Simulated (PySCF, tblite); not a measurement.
# C₆H₁₀BBrO: geometry, infrared bands and NMR shifts

Aim: predict the infrared bands and NMR shifts of C₆H₁₀BBrO (`C=C[C@H](OBBr)C1CC1`).

Computed with tblite 0.8.0 and PySCF 2.14.0, with density-fitted response routines of our own, on a single molecule in the gas phase. Atoms count from 0, in the outputs and in this text.

**1. Starting geometry**

19 atoms, charge 0, multiplicity 1; geometry from: force field or distance geometry start.

Bonds of the start (Å): C0–C1 1.34, C1–C2 1.52, C2–O3 1.41, O3–B4 1.49, B4–Br5 1.99, C2–C6 1.55, C6–C7 1.52, C7–C8 1.53, C8–C6 1.53, C0–H9 1.08, C0–H10 1.09, C1–H11 1.08, C2–H12 1.12, B4–H13 1.18, C6–H14 1.11, C7–H15 1.11, C7–H16 1.12, C8–H17 1.12, C8–H18 1.11.

**2. Optimising the geometry with GFN2-xTB**

The job: settings as JSON, then the geometry in Å.

```
{"job": {"kind": "relax", "xc": "GFN2-xTB", "basis": "xTB"}, "charge": 0, "multiplicity": 1}
C      0.922300     2.691100     0.054500
C      0.030400     1.748100    -0.286800
C      0.328600     0.286100     0.002600
O      1.435100    -0.086700    -0.791000
B      2.148700    -1.219800    -0.139800
Br     3.638700    -0.859400     1.130200
C     -0.909300    -0.546400    -0.411100
C     -2.055800    -0.534100     0.592500
C     -1.184700    -1.779200     0.451500
H      1.853400     2.439200     0.533400
H      0.686200     3.734500    -0.148000
H     -0.904700     2.037100    -0.741800
H      0.505700     0.216700     1.111200
H      1.859500    -2.331900    -0.414900
H     -1.210900    -0.619700    -1.473200
H     -1.895300     0.032000     1.539300
H     -3.066500    -0.640100     0.132200
H     -1.681100    -2.618600    -0.089900
H     -0.510400    -1.939700     1.318900
```

Run with:

```
$ OMP_NUM_THREADS=1 python probes_run.py task.json out
```

This one command runs all jobs of the session in turn.

**Question.** This job is followed by: GFN2-xTB harmonic vibrations, gas phase; GIAO PBE0/pcSseg-1 NMR shielding, non-relativistic, gas phase. Predict these results of the whole session: strongest single infrared mode (GFN2-xTB); zero-point energy (GFN2-xTB); ¹³C shifts against TMS (PBE0/pcSseg-1); ¹H shifts against TMS (PBE0/pcSseg-1); ¹⁷O shifts against H2O (PBE0/pcSseg-1); ¹¹B shifts against BF3·OEt2 (PBE0/pcSseg-1); ⁷⁹Br shifts against HBr (PBE0/pcSseg-1).

As calculated:

```
                                   quantity                                                           value
  strongest single infrared mode (GFN2-xTB)                                           1350 cm⁻¹, 442 km/mol
               zero-point energy (GFN2-xTB)                                                   93.3 kcal/mol
     ¹³C shifts against TMS (PBE0/pcSseg-1)                          147.5, 124.0, 90.3, 20.5, 7.6, 5.0 ppm
      ¹H shifts against TMS (PBE0/pcSseg-1)  6.41, 5.60, 5.51, 5.45, 4.42, 1.25, 0.69, 0.59, 0.46, 0.19 ppm
     ¹⁷O shifts against H2O (PBE0/pcSseg-1)                                                       245.6 ppm
¹¹B shifts against BF3·OEt2 (PBE0/pcSseg-1)                                                        36.8 ppm
    ⁷⁹Br shifts against HBr (PBE0/pcSseg-1)                                                         247 ppm
```

What this shows: Relaxing lowered the energy by 1.706 eV in 116 steps; the close pair that moved most is O3–B4, from 1.489 to 1.306 Å. The lowest mode is slightly imaginary (13i cm⁻¹), a soft motion within the noise of the Hessian, so the minimum is not strictly shown. The strongest single mode, at 1350 cm⁻¹, moves mainly B4 and O3. Unscaled tight-binding wavenumbers are off by several per cent, some by more. Its intensities can rank the bands wrongly. The most deshielded carbon is C1 (alkene CH), at 147.5 ppm: as expected for a trigonal carbon in a double bond. The most deshielded hydrogen is H11 (hydrogen on an alkene CH), at 6.41 ppm: olefinic region. At PBE0/pcSseg-1: The widest tensor belongs to Br5: span 917 ppm, with a paramagnetic part of -751 ppm. Spin-orbit coupling is left out, which matters for shieldings and couplings at and beside the heavy atoms.

Wall time with 19 atoms in the input: PBE0/pcSseg-1 NMR shielding in PySCF, 54 s, on one thread of Arm Neoverse V1. The hosts were shared, so times are rough.
